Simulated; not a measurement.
# Cu27H5C4N slab: levels of theory, part 2 of 2

The task, for Cu27H5C4N slab: compare levels of theory; the runs are relaxing the atoms and single point.

DFT PBE+D3(BJ), scalar-relativistic, plane waves, PAW, and further levels as typed in the inputs. Earlier steps stand in the parts before.

**4. Single point: r2SCAN+rVV10**

It takes the final geometry of step 2.

Contents of input.yaml:

```yaml
crystal:
  lattice:
    - [7.668573042, 0.0, 0.0]
    - [3.834286521, 6.6411790651, 0.0]
    - [0.0, 0.0, 22.1742424462]
  atoms:
    - { symbol: Cu, position: [0.1111111111, 0.1111111111, 0.4058763235] }
    - { symbol: Cu, position: [0.4444444444, 0.1111111111, 0.4058763235] }
    - { symbol: Cu, position: [0.7777777778, 0.1111111111, 0.4058763235] }
    - { symbol: Cu, position: [0.1111111111, 0.4444444444, 0.4058763235] }
    - { symbol: Cu, position: [0.4444444445, 0.4444444444, 0.4058763235] }
    - { symbol: Cu, position: [0.7777777778, 0.4444444444, 0.4058763235] }
    - { symbol: Cu, position: [0.1111111111, 0.7777777778, 0.4058763235] }
    - { symbol: Cu, position: [0.4444444444, 0.7777777778, 0.4058763235] }
    - { symbol: Cu, position: [0.7777777778, 0.7777777778, 0.4058763235] }
    - { symbol: Cu, position: [-0.1121056226, 0.2223697355, 0.4978909232] }
    - { symbol: Cu, position: [0.2230692204, 0.2223697355, 0.4978909232] }
    - { symbol: Cu, position: [0.5552060131, 0.2229213071, 0.4986490435] }
    - { symbol: Cu, position: [-0.1108464517, 0.5550262367, 0.4976671155] }
    - { symbol: Cu, position: [0.2223710696, 0.5543086092, 0.4978406414] }
    - { symbol: Cu, position: [0.5566536546, 0.5543086092, 0.4978406414] }
    - { symbol: Cu, position: [-0.1107293686, 0.8888625449, 0.4975329284] }
    - { symbol: Cu, position: [0.2217885534, 0.8897562265, 0.4967417129] }
    - { symbol: Cu, position: [0.555200157, 0.8888625449, 0.4975329284] }
    - { symbol: Cu, position: [0.0012636389, -0.0011330535, 0.5893246319] }
    - { symbol: Cu, position: [0.3332027479, -0.0011330535, 0.5893246319] }
    - { symbol: Cu, position: [0.6682118015, -0.0030902697, 0.5890236724] }
    - { symbol: Cu, position: [0.0001890828, 0.3329551678, 0.5893643047] }
    - { symbol: Cu, position: [0.33170687, 0.3326323613, 0.5909673207] }
    - { symbol: Cu, position: [0.6689941021, 0.3326323613, 0.5909673207] }
    - { symbol: Cu, position: [-0.0009277672, 0.6670028638, 0.5894903271] }
    - { symbol: Cu, position: [0.3313773413, 0.6705786507, 0.5870518337] }
    - { symbol: Cu, position: [0.6672582367, 0.6670028638, 0.5894903271] }
    - { symbol: "N", position: [0.3696472265, 0.5940388803, 0.7163993052] }
    - { symbol: C, position: [0.2817294674, 0.4757425795, 0.7138777003] }
    - { symbol: C, position: [0.4354230814, 0.2759064233, 0.7121467791] }
    - { symbol: C, position: [0.6220038286, 0.2759064233, 0.7121467791] }
    - { symbol: C, position: [0.5758612864, 0.4757425795, 0.7138777003] }
    - { symbol: H, position: [0.2939553943, 0.7454225447, 0.7094483386] }
    - { symbol: H, position: [0.1195578691, 0.541431587, 0.7146221661] }
    - { symbol: H, position: [0.4160864667, 0.1451916925, 0.7126409116] }
    - { symbol: H, position: [0.7720551741, 0.1451916925, 0.7126409116] }
    - { symbol: H, position: [0.6723438772, 0.541431587, 0.7146221661] }
scf:
  occupations: { method: gaussian, width: 0.1 }
output:
  forces: true
hamiltonian:
  xc: r2scan
  dispersion: rvv10
kpoints:
  mp_grid: { grid: [4, 4, 1] }
efield:
  axis: 3
  dipole_correction: true
```

On the command line:

```bash
> dft run input.yaml --threads 8 --pin off --max-ram 15360MiB --backend cpu --events-out ev --progress --plain --runs-dir out
```

Output (excerpt; [...] marks lines left out):

```text
Warning: RAYON_NUM_THREADS=8 ignored (pool sized by the plan → 8); use --threads N
[...]
Pseudopotentials: kind: paw
Pseudopotential: Cu, paw, valence charge 19, recommended cutoff 500 eV (meta_gga), Cu.paw
Pseudopotential: N, paw, valence charge 5, recommended cutoff 500 eV (meta_gga), N.paw
Pseudopotential: C, paw, valence charge 4, recommended cutoff 500 eV (meta_gga), C.paw
Pseudopotential: H, paw, valence charge 1, recommended cutoff 500 eV (meta_gga), H.paw
Functional definition: r2SCAN+rVV10
[...]
Crystal: 37 atoms, lattice volume = 1129.298 Å³
Basis set: ecut = 500 eV, 28485 PW (Γ), exchange–correlation on 256×256×768 points (64 copies of the dense FFT grid, shifted against one another)
Bands: 307, of which v1, the nominal top of the filled ones, is band 270 counted from 1 (269 counted from 0)
Symmetry: 2 space group operations
[...]
SCF converged after 15 iterations
Free energy (F): -180473.706964 eV
[...]
E sigma→0 (E₀):  -180473.636377 eV
Entropy (-TS):   -0.141174 eV (-3.816 meV/atom)
Fermi energy:    2.223433 eV
Dipole field:    D = 0.053661 V/Å  (p = 0.334890 e·Å, saw-weighted, corrected)
Work function:   Φ+ = 3.6816 eV   Φ− = 4.8714 eV
Levels:          The Fermi level and band energies are counted from a zero that moves with the ramp; work functions are not
[...]
--- Forces (eV/Å), atoms counted from 1 ---
  atom   1  Cu     0.00000000     0.02020441     0.15814152
  atom   2  Cu     0.00578382     0.00563815     0.19099437
  atom   3  Cu    -0.00578382     0.00563815     0.19099437
  atom   4  Cu    -0.00041768     0.00134278     0.16404470
  atom   5  Cu     0.00000000    -0.00277888     0.17311613
  atom   6  Cu     0.00041768     0.00134278     0.16404470
  atom   7  Cu    -0.01028862    -0.01603453     0.14905640
  atom   8  Cu     0.01028862    -0.01603453     0.14905640
[...]
```

Wall time 3.3 min (8 threads of Arm Neoverse V1, shared host); peak memory 11 GiB.

**5. Single point: r2SCAN**

It takes the final geometry of step 2.

input.yaml: that of step 4 with these lines changed.

```diff
@@ -49,3 +49,2 @@
   xc: r2scan
-  dispersion: rvv10
 kpoints:
```

On the command line:

```bash
> dft run input.yaml --threads 8 --pin off --max-ram 15360MiB --backend cpu --events-out ev --progress --plain --runs-dir out
```

Output (excerpt; [...] marks lines left out):

```text
Warning: RAYON_NUM_THREADS=8 ignored (pool sized by the plan → 8); use --threads N
[...]
[... 5 set-up lines as earlier in the session ...]
Functional definition: r2SCAN
[...]
Crystal: 37 atoms, lattice volume = 1129.298 Å³
Basis set: ecut = 500 eV, 28485 PW (Γ), exchange–correlation on 240×240×648 points (64 copies of the dense FFT grid, shifted against one another)
Bands: 307, of which v1, the nominal top of the filled ones, is band 270 counted from 1 (269 counted from 0)
[... 1 set-up line as earlier in the session ...]
[...]
SCF converged after 15 iterations
Free energy (F): -180504.524233 eV
[...]
E sigma→0 (E₀):  -180504.453861 eV
Entropy (-TS):   -0.140744 eV (-3.804 meV/atom)
Fermi energy:    2.265647 eV
Dipole field:    D = 0.052573 V/Å  (p = 0.328100 e·Å, saw-weighted, corrected)
Work function:   Φ+ = 3.6359 eV   Φ− = 4.8016 eV
Levels:          The Fermi level and band energies are counted from a zero that moves with the ramp; work functions are not
[...]
--- Forces (eV/Å), atoms counted from 1 ---
  atom   1  Cu     0.00000000     0.02019636     0.10849522
  atom   2  Cu     0.00571526     0.00546419     0.14074213
  atom   3  Cu    -0.00571526     0.00546419     0.14074213
  atom   4  Cu    -0.00062233     0.00122839     0.11383685
  atom   5  Cu     0.00000000    -0.00293905     0.12313055
  atom   6  Cu     0.00062233     0.00122839     0.11383685
  atom   7  Cu    -0.01039365    -0.01573183     0.09854791
  atom   8  Cu     0.01039365    -0.01573183     0.09854791
[...]
```

Run time: 2.3 min. Hardware: 8 threads of Arm Neoverse V1, shared host; peak memory 10 GiB.

**6. Single point: PBE+D4**

It takes the final geometry of step 2.

input.yaml: that of step 5 with these lines changed.

```diff
@@ -48,3 +48,4 @@
 hamiltonian:
-  xc: r2scan
+  xc: pbe
+  dispersion: d4
 kpoints:
```

On the command line:

```bash
> dft run input.yaml --threads 8 --pin off --max-ram 15360MiB --backend cpu --events-out ev --progress --plain --runs-dir out
```

Output (excerpt; [...] marks lines left out):

```text
Warning: RAYON_NUM_THREADS=8 ignored (pool sized by the plan → 8); use --threads N
[...]
[... 6 set-up lines as earlier in the session ...]
[...]
Crystal: 37 atoms, lattice volume = 1129.298 Å³
Basis set: ecut = 420 eV, 22005 PW (Γ), exchange–correlation on 108×108×300 points (8 copies of the dense FFT grid, shifted against one another)
Bands: 307, of which v1, the nominal top of the filled ones, is band 270 counted from 1 (269 counted from 0)
[... 2 set-up lines as earlier in the session ...]
[...]
SCF converged after 15 iterations
Free energy (F): -180350.152362 eV
[...]
E sigma→0 (E₀):  -180350.079933 eV
Entropy (-TS):   -0.144858 eV (-3.915 meV/atom)
Fermi energy:    2.331346 eV
Dipole field:    D = 0.049748 V/Å  (p = 0.310474 e·Å, saw-weighted, corrected)
Work function:   Φ+ = 3.6604 eV   Φ− = 4.7635 eV
Levels:          The Fermi level and band energies are counted from a zero that moves with the ramp; work functions are not
[...]
--- Forces (eV/Å), atoms counted from 1 ---
  atom   1  Cu     0.00000000     0.02353190     0.00317776
  atom   2  Cu     0.00930441     0.00846154     0.03940747
  atom   3  Cu    -0.00930441     0.00846154     0.03940747
  atom   4  Cu     0.00069449     0.00115557     0.01060565
  atom   5  Cu     0.00000000    -0.00534812     0.02484865
  atom   6  Cu    -0.00069449     0.00115557     0.01060565
  atom   7  Cu    -0.01134380    -0.01881120    -0.00714790
  atom   8  Cu     0.01134380    -0.01881120    -0.00714790
[...]
```

It took 74 s on 8 threads of Arm Neoverse V1, shared host; peak memory 8.3 GiB.

**7. The runs side by side**

The summary covers parts 1 to 2.

```
step         level  energy (eV)  gap on the mesh (eV)     time
   2    PBE+D3(BJ)  -180349.692                  0.00   12 min
   3           PBE  -180338.164                   n/a     73 s
   4  r2SCAN+rVV10  -180473.636                   n/a  3.3 min
   5        r2SCAN  -180504.454                   n/a  2.3 min
   6        PBE+D4  -180350.080                   n/a     74 s
```

Totals of different systems or levels have different zeros; only balanced differences at one level mean anything.

**Reading.** Spin polarisation is off in the runs that give these values; a magnetic solution could lie lower.
